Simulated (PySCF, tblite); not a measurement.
# CH₅NOZn, a complex of two parts: infrared bands, interaction energy, NMR shifts and spin-spin couplings, part 3 of 4

tblite 0.8.0 and PySCF 2.14.0. Atoms count from 0, parts from 1. The steps go on from the part before.

### Step 9. Interaction energy: TPSSh-D3(BJ)/def2-TZVPD

What the job is given:

```
{"job": {"kind": "inter", "xc": "TPSSh", "basis": "def2-TZVPD", "disp": "d3bj"}, "charge": 0, "multiplicity": 1, "parts": [{"atoms": "0-2", "charge": 0, "multiplicity": 1}, {"atoms": "3-8", "charge": 0, "multiplicity": 1}]}
Zn     0.086121    -0.150219     0.206863
H      1.492123     0.046422     0.854665
H     -1.243300     0.358890    -0.526581
N     -2.402834    -2.093646    -0.670927
C     -1.425141    -2.766982    -0.072836
O     -0.383304    -2.268558     0.349092
H     -2.263506    -1.080065    -0.779255
H     -3.240406    -2.554670    -0.996641
H     -1.602113    -3.858717     0.033552
```

Method: TPSSh-D3(BJ)/def2-TZVPD interaction energy, counterpoise and uncorrected, gas phase.

Standard output:

```text
part 1, own basis, geometry of the cluster
coarse grid: 12384 points
cycle   1  E = -1780.4426065266  dE = -4.001e-01  |g| = 1.147e+00  |ddm| = 1.224e+00
cycle   2  E = -1780.1564802359  dE =  2.861e-01  |g| = 2.386e+00  |ddm| = 1.242e+00
cycle   3  E = -1780.5484624069  dE = -3.920e-01  |g| = 1.283e-01  |ddm| = 7.180e-01
cycle   4  E = -1780.5507233382  dE = -2.261e-03  |g| = 2.210e-02  |ddm| = 1.399e-01
cycle   5  E = -1780.5508111314  dE = -8.779e-05  |g| = 3.504e-03  |ddm| = 1.993e-02
cycle   6  E = -1780.5508125225  dE = -1.391e-06  |g| = 3.996e-04  |ddm| = 2.395e-03
final grid: 23784 points
cycle   7  E = -1780.5507917600  dE =  5.688e-08  |g| = 1.037e-03  |ddm| = 7.710e-04
cycle   8  E = -1780.5507914256  dE =  3.345e-07  |g| = 2.460e-03  |ddm| = 9.706e-04
cycle   9  E = -1780.5507918389  dE = -4.133e-07  |g| = 4.522e-05  |ddm| = 6.168e-04
cycle  10  E = -1780.5507918392  dE = -2.785e-10  |g| = 2.190e-06  |ddm| = 4.025e-05
converged SCF energy = -1780.5507918392

part 2, own basis, geometry of the cluster
coarse grid: 22896 points
cycle   1  E = -169.8155656444  dE =  4.550e-01  |g| = 8.785e-01  |ddm| = 1.759e+00
cycle   2  E = -168.0927734067  dE =  1.723e+00  |g| = 2.712e+00  |ddm| = 1.503e+01
cycle   3  E = -169.9519026040  dE = -1.859e+00  |g| = 2.703e-01  |ddm| = 1.495e+01
cycle   4  E = -169.9586883616  dE = -6.786e-03  |g| = 2.287e-01  |ddm| = 2.694e-01
cycle   5  E = -169.9690412000  dE = -1.035e-02  |g| = 2.218e-02  |ddm| = 1.074e-01
cycle   6  E = -169.9691591435  dE = -1.179e-04  |g| = 5.895e-03  |ddm| = 1.929e-02
cycle   7  E = -169.9691669823  dE = -7.839e-06  |g| = 6.915e-04  |ddm| = 5.492e-03
final grid: 49528 points
cycle   8  E = -169.9691860734  dE =  1.574e-07  |g| = 1.196e-03  |ddm| = 3.839e-03
cycle   9  E = -169.9691847395  dE =  1.334e-06  |g| = 2.929e-03  |ddm| = 1.984e-03
cycle  10  E = -169.9691863354  dE = -1.596e-06  |g| = 2.176e-04  |ddm| = 1.479e-03
cycle  11  E = -169.9691863451  dE = -9.789e-09  |g| = 5.274e-05  |ddm| = 1.428e-04
cycle  12  E = -169.9691863457  dE = -5.436e-10  |g| = 3.484e-06  |ddm| = 2.844e-05
converged SCF energy = -169.9691863457

part 1, own basis, relaxed alone
coarse grid: 12384 points
cycle   1  E = -1780.4477173999  dE = -3.898e-01  |g| = 1.172e+00  |ddm| = 1.199e+00
cycle   2  E = -1780.1484593527  dE =  2.993e-01  |g| = 2.443e+00  |ddm| = 1.268e+00
cycle   3  E = -1780.5559853661  dE = -4.075e-01  |g| = 1.325e-01  |ddm| = 7.344e-01
cycle   4  E = -1780.5581558748  dE = -2.171e-03  |g| = 2.270e-02  |ddm| = 1.375e-01
cycle   5  E = -1780.5582266048  dE = -7.073e-05  |g| = 8.919e-04  |ddm| = 2.015e-02
cycle   6  E = -1780.5582267017  dE = -9.687e-08  |g| = 4.821e-05  |ddm| = 1.031e-03
final grid: 23784 points
cycle   7  E = -1780.5582173729  dE = -1.596e-09  |g| = 4.915e-05  |ddm| = 1.244e-04
cycle   8  E = -1780.5582173722  dE =  6.439e-10  |g| = 1.150e-04  |ddm| = 5.280e-05
cycle   9  E = -1780.5582173731  dE = -8.890e-10  |g| = 3.174e-06  |ddm| = 2.787e-05
converged SCF energy = -1780.5582173731

part 2, own basis, relaxed alone
coarse grid: 22896 points
cycle   1  E = -169.8247920053  dE =  4.555e-01  |g| = 8.643e-01  |ddm| = 1.765e+00
cycle   2  E = -168.5290807849  dE =  1.296e+00  |g| = 2.474e+00  |ddm| = 9.881e+00
cycle   3  E = -169.9557277085  dE = -1.427e+00  |g| = 2.544e-01  |ddm| = 9.766e+00
cycle   4  E = -169.9622173043  dE = -6.490e-03  |g| = 2.044e-01  |ddm| = 2.435e-01
cycle   5  E = -169.9705073857  dE = -8.290e-03  |g| = 1.969e-02  |ddm| = 9.681e-02
cycle   6  E = -169.9705954649  dE = -8.808e-05  |g| = 5.647e-03  |ddm| = 1.584e-02
cycle   7  E = -169.9706029225  dE = -7.458e-06  |g| = 1.555e-03  |ddm| = 5.368e-03
final grid: 49528 points
cycle   8  E = -169.9706303309  dE =  6.648e-07  |g| = 2.468e-03  |ddm| = 3.908e-03
cycle   9  E = -169.9706269937  dE =  3.337e-06  |g| = 4.896e-03  |ddm| = 3.594e-03
cycle  10  E = -169.9706313998  dE = -4.406e-06  |g| = 9.052e-04  |ddm| = 2.542e-03
cycle  11  E = -169.9706315719  dE = -1.721e-07  |g| = 8.070e-05  |ddm| = 5.483e-04
cycle  12  E = -169.9706315732  dE = -1.309e-09  |g| = 5.922e-06  |ddm| = 4.071e-05
cycle  13  E = -169.9706315732  dE = -6.793e-12  |g| = 1.005e-06  |ddm| = 5.673e-06
converged SCF energy = -169.9706315732

cluster
final grid: 73312 points
cycle   1  E = -1950.5427113314  dE = -3.200e-02  |g| = 1.246e-01  |ddm| = 1.491e+00
cycle   2  E = -1950.5404068065  dE =  2.305e-03  |g| = 2.396e-01  |ddm| = 2.712e-01
cycle   3  E = -1950.5448437407  dE = -4.437e-03  |g| = 3.023e-02  |ddm| = 8.721e-02
cycle   4  E = -1950.5449940574  dE = -1.503e-04  |g| = 7.908e-03  |ddm| = 3.624e-02
cycle   5  E = -1950.5450026123  dE = -8.555e-06  |g| = 2.352e-03  |ddm| = 1.150e-02
cycle   6  E = -1950.5450034353  dE = -8.230e-07  |g| = 1.447e-03  |ddm| = 3.156e-03
cycle   7  E = -1950.5450038473  dE = -4.120e-07  |g| = 3.469e-04  |ddm| = 1.053e-03
cycle   8  E = -1950.5450038676  dE = -2.029e-08  |g| = 1.233e-04  |ddm| = 6.117e-04
cycle   9  E = -1950.5450038703  dE = -2.689e-09  |g| = 2.933e-05  |ddm| = 8.994e-05
cycle  10  E = -1950.5450038705  dE = -1.801e-10  |g| = 5.193e-06  |ddm| = 3.774e-05
converged SCF energy = -1950.5450038705

part 1 in the basis of the cluster
final grid: 73312 points
cycle   1  E = -1780.5512780145  dE = -4.918e-04  |g| = 1.750e-03  |ddm| = 7.257e-01
cycle   2  E = -1780.5512786297  dE = -6.153e-07  |g| = 2.264e-03  |ddm| = 2.539e-02
cycle   3  E = -1780.5512789970  dE = -3.673e-07  |g| = 8.943e-04  |ddm| = 1.597e-03
cycle   4  E = -1780.5512790453  dE = -4.825e-08  |g| = 1.632e-04  |ddm| = 1.250e-03
cycle   5  E = -1780.5512790505  dE = -5.227e-09  |g| = 2.198e-05  |ddm| = 2.658e-04
cycle   6  E = -1780.5512790505  dE = -4.502e-11  |g| = 2.215e-06  |ddm| = 2.059e-05
converged SCF energy = -1780.5512790505

part 2 in the basis of the cluster
final grid: 73312 points
cycle   1  E = -169.9692362445  dE = -5.353e-05  |g| = 2.732e-04  |ddm| = 2.610e-01
cycle   2  E = -169.9692362716  dE = -2.710e-08  |g| = 6.769e-05  |ddm| = 4.637e-03
cycle   3  E = -169.9692362709  dE =  6.622e-10  |g| = 8.888e-05  |ddm| = 1.702e-04
cycle   4  E = -169.9692362724  dE = -1.431e-09  |g| = 3.137e-05  |ddm| = 5.589e-05
cycle   5  E = -169.9692362725  dE = -1.859e-10  |g| = 5.660e-06  |ddm| = 1.980e-05
converged SCF energy = -169.9692362725

Interaction energy (kcal/mol)
  counterpoise      -17.214
  uncorrected       -17.557
  dispersion part    -1.847
  deformation         5.564
  binding           -11.650

Decomposition of the uncorrected value (kcal/mol)
  electrostatic     -42.699
  Pauli              48.506
  orbital           -21.517
  dispersion         -1.847

Charge of each part in the cluster: -0.082 0.082
```

Run time: 32 s. Hardware: 1 thread of Intel Xeon 6975P-C, shared host; peak memory 0.65 GiB.

In short: -17.21 kcal/mol with counterpoise, basis-set superposition error 0.34.

### Step 10. Interaction energy: MP2/6-31G

What the job is given:

```
{"job": {"kind": "inter", "xc": "MP2", "basis": "6-31G", "scf": {"aux": "def2-universal-jkfit"}}, "charge": 0, "multiplicity": 1, "parts": [{"atoms": "0-2", "charge": 0, "multiplicity": 1}, {"atoms": "3-8", "charge": 0, "multiplicity": 1}]}
Zn     0.086121    -0.150219     0.206863
H      1.492123     0.046422     0.854665
H     -1.243300     0.358890    -0.526581
N     -2.402834    -2.093646    -0.670927
C     -1.425141    -2.766982    -0.072836
O     -0.383304    -2.268558     0.349092
H     -2.263506    -1.080065    -0.779255
H     -3.240406    -2.554670    -0.996641
H     -1.602113    -3.858717     0.033552
```

With the program's defaults for keys left out, this is: MP2/6-31G interaction energy, counterpoise and uncorrected, gas phase.

Standard output:

```text
part 1, own basis, geometry of the cluster
final grid: 23784 points
cycle   1  E = -1778.5822826180  dE = -5.630e-01  |g| = 1.490e-01  |ddm| = 1.133e+00
cycle   2  E = -1778.5945782792  dE = -1.230e-02  |g| = 6.724e-02  |ddm| = 2.744e-01
cycle   3  E = -1778.5957619128  dE = -1.184e-03  |g| = 3.082e-02  |ddm| = 7.866e-02
cycle   4  E = -1778.5960255589  dE = -2.636e-04  |g| = 1.810e-03  |ddm| = 4.563e-02
cycle   5  E = -1778.5960276789  dE = -2.120e-06  |g| = 3.091e-04  |ddm| = 4.480e-03
cycle   6  E = -1778.5960277549  dE = -7.601e-08  |g| = 5.090e-05  |ddm| = 9.048e-04
cycle   7  E = -1778.5960277569  dE = -1.960e-09  |g| = 1.056e-05  |ddm| = 1.148e-04
cycle   8  E = -1778.5960277569  dE = -6.639e-11  |g| = 1.371e-06  |ddm| = 2.103e-05
converged SCF energy = -1778.5960277569

part 2, own basis, geometry of the cluster
final grid: 49528 points
cycle   1  E = -168.7183216065  dE =  6.333e-01  |g| = 7.191e-01  |ddm| = 2.291e+00
cycle   2  E = -168.7690841775  dE = -5.076e-02  |g| = 6.563e-01  |ddm| = 1.486e+00
cycle   3  E = -168.8505476500  dE = -8.146e-02  |g| = 4.195e-02  |ddm| = 6.981e-01
cycle   4  E = -168.8517473581  dE = -1.200e-03  |g| = 1.863e-02  |ddm| = 1.040e-01
cycle   5  E = -168.8519359274  dE = -1.886e-04  |g| = 7.958e-03  |ddm| = 4.656e-02
cycle   6  E = -168.8519975396  dE = -6.161e-05  |g| = 3.180e-03  |ddm| = 3.759e-02
cycle   7  E = -168.8520036673  dE = -6.128e-06  |g| = 1.137e-03  |ddm| = 9.591e-03
cycle   8  E = -168.8520043893  dE = -7.220e-07  |g| = 2.716e-04  |ddm| = 2.827e-03
cycle   9  E = -168.8520044328  dE = -4.351e-08  |g| = 5.530e-05  |ddm| = 5.996e-04
cycle  10  E = -168.8520044350  dE = -2.155e-09  |g| = 7.640e-06  |ddm| = 1.464e-04
cycle  11  E = -168.8520044350  dE = -3.365e-11  |g| = 3.420e-06  |ddm| = 2.187e-05
converged SCF energy = -168.8520044350

part 1, own basis, relaxed alone
final grid: 23784 points
cycle   1  E = -1778.5878928208  dE = -5.473e-01  |g| = 1.490e-01  |ddm| = 1.126e+00
cycle   2  E = -1778.5998352835  dE = -1.194e-02  |g| = 6.589e-02  |ddm| = 2.735e-01
cycle   3  E = -1778.6009294998  dE = -1.094e-03  |g| = 3.114e-02  |ddm| = 7.934e-02
cycle   4  E = -1778.6011632638  dE = -2.338e-04  |g| = 1.732e-03  |ddm| = 4.244e-02
cycle   5  E = -1778.6011648081  dE = -1.544e-06  |g| = 3.147e-04  |ddm| = 4.664e-03
cycle   6  E = -1778.6011648736  dE = -6.550e-08  |g| = 5.315e-05  |ddm| = 1.055e-03
cycle   7  E = -1778.6011648755  dE = -1.876e-09  |g| = 9.690e-06  |ddm| = 1.347e-04
cycle   8  E = -1778.6011648755  dE = -3.115e-11  |g| = 6.816e-07  |ddm| = 1.884e-05
converged SCF energy = -1778.6011648755

part 2, own basis, relaxed alone
final grid: 49528 points
cycle   1  E = -168.7266227571  dE =  6.394e-01  |g| = 7.010e-01  |ddm| = 2.300e+00
cycle   2  E = -168.7788978713  dE = -5.228e-02  |g| = 6.228e-01  |ddm| = 1.366e+00
cycle   3  E = -168.8515433593  dE = -7.265e-02  |g| = 4.195e-02  |ddm| = 6.296e-01
cycle   4  E = -168.8527366174  dE = -1.193e-03  |g| = 1.976e-02  |ddm| = 9.952e-02
cycle   5  E = -168.8529444100  dE = -2.078e-04  |g| = 8.393e-03  |ddm| = 4.621e-02
cycle   6  E = -168.8530130685  dE = -6.866e-05  |g| = 3.254e-03  |ddm| = 3.805e-02
cycle   7  E = -168.8530194727  dE = -6.404e-06  |g| = 1.067e-03  |ddm| = 9.840e-03
cycle   8  E = -168.8530200602  dE = -5.875e-07  |g| = 2.244e-04  |ddm| = 2.517e-03
cycle   9  E = -168.8530200883  dE = -2.814e-08  |g| = 4.797e-05  |ddm| = 4.858e-04
cycle  10  E = -168.8530200898  dE = -1.527e-09  |g| = 7.034e-06  |ddm| = 1.199e-04
cycle  11  E = -168.8530200899  dE = -2.893e-11  |g| = 2.940e-06  |ddm| = 1.859e-05
converged SCF energy = -168.8530200899

cluster
final grid: 8760 points
cycle   1  E = -1947.4772546170  dE = -2.715e-02  |g| = 7.068e-02  |ddm| = 5.750e-01
cycle   2  E = -1947.4806159481  dE = -3.361e-03  |g| = 3.245e-02  |ddm| = 1.582e-01
cycle   3  E = -1947.4813206357  dE = -7.047e-04  |g| = 2.240e-02  |ddm| = 7.222e-02
cycle   4  E = -1947.4815529510  dE = -2.323e-04  |g| = 4.221e-03  |ddm| = 4.530e-02
cycle   5  E = -1947.4815718575  dE = -1.891e-05  |g| = 1.992e-03  |ddm| = 1.346e-02
cycle   6  E = -1947.4815739183  dE = -2.061e-06  |g| = 7.347e-04  |ddm| = 4.733e-03
cycle   7  E = -1947.4815742875  dE = -3.692e-07  |g| = 3.051e-04  |ddm| = 2.104e-03
cycle   8  E = -1947.4815743298  dE = -4.224e-08  |g| = 4.848e-05  |ddm| = 8.387e-04
cycle   9  E = -1947.4815743312  dE = -1.469e-09  |g| = 1.474e-05  |ddm| = 1.307e-04
cycle  10  E = -1947.4815743313  dE = -6.730e-11  |g| = 6.376e-06  |ddm| = 2.062e-05
converged SCF energy = -1947.4815743313

part 1 in the basis of the cluster
final grid: 8760 points
cycle   1  E = -1778.6023199542  dE = -6.294e-03  |g| = 2.721e-02  |ddm| = 2.792e-01
cycle   2  E = -1778.6025557646  dE = -2.358e-04  |g| = 9.171e-03  |ddm| = 4.386e-02
cycle   3  E = -1778.6025711327  dE = -1.537e-05  |g| = 5.521e-03  |ddm| = 9.628e-03
cycle   4  E = -1778.6025748832  dE = -3.751e-06  |g| = 4.627e-04  |ddm| = 3.664e-03
cycle   5  E = -1778.6025749587  dE = -7.546e-08  |g| = 5.055e-05  |ddm| = 6.887e-04
cycle   6  E = -1778.6025749605  dE = -1.841e-09  |g| = 1.066e-05  |ddm| = 1.073e-04
cycle   7  E = -1778.6025749606  dE = -8.777e-11  |g| = 1.501e-06  |ddm| = 2.523e-05
converged SCF energy = -1778.6025749606

part 2 in the basis of the cluster
final grid: 8760 points
cycle   1  E = -168.8550968239  dE = -3.088e-03  |g| = 1.751e-02  |ddm| = 2.153e-01
cycle   2  E = -168.8553079080  dE = -2.111e-04  |g| = 6.281e-03  |ddm| = 4.477e-02
cycle   3  E = -168.8553298588  dE = -2.195e-05  |g| = 4.042e-03  |ddm| = 1.272e-02
cycle   4  E = -168.8553351855  dE = -5.327e-06  |g| = 8.938e-04  |ddm| = 5.472e-03
cycle   5  E = -168.8553357408  dE = -5.553e-07  |g| = 2.701e-04  |ddm| = 2.133e-03
cycle   6  E = -168.8553357953  dE = -5.452e-08  |g| = 1.224e-04  |ddm| = 7.795e-04
cycle   7  E = -168.8553358062  dE = -1.090e-08  |g| = 2.774e-05  |ddm| = 4.503e-04
cycle   8  E = -168.8553358067  dE = -5.102e-10  |g| = 9.200e-06  |ddm| = 9.013e-05
converged SCF energy = -168.8553358067

Interaction energy (kcal/mol)
  counterpoise      -11.586
  uncorrected       -23.906
  dispersion part     0.000
  deformation         3.128
  binding            -8.457

Decomposition of the uncorrected value (kcal/mol)
  electrostatic     -40.362
  Pauli              39.062
  orbital           -19.747
  dispersion          0.000
  correlation        -2.859

Charge of each part in the cluster: -0.062 0.062
```

It took 1.2 s on 1 thread of Intel Xeon 6975P-C, shared host; peak memory 0.32 GiB.

In short: -11.59 kcal/mol with counterpoise, basis-set superposition error 12.32.

(Part 3 of 4 ends here.)
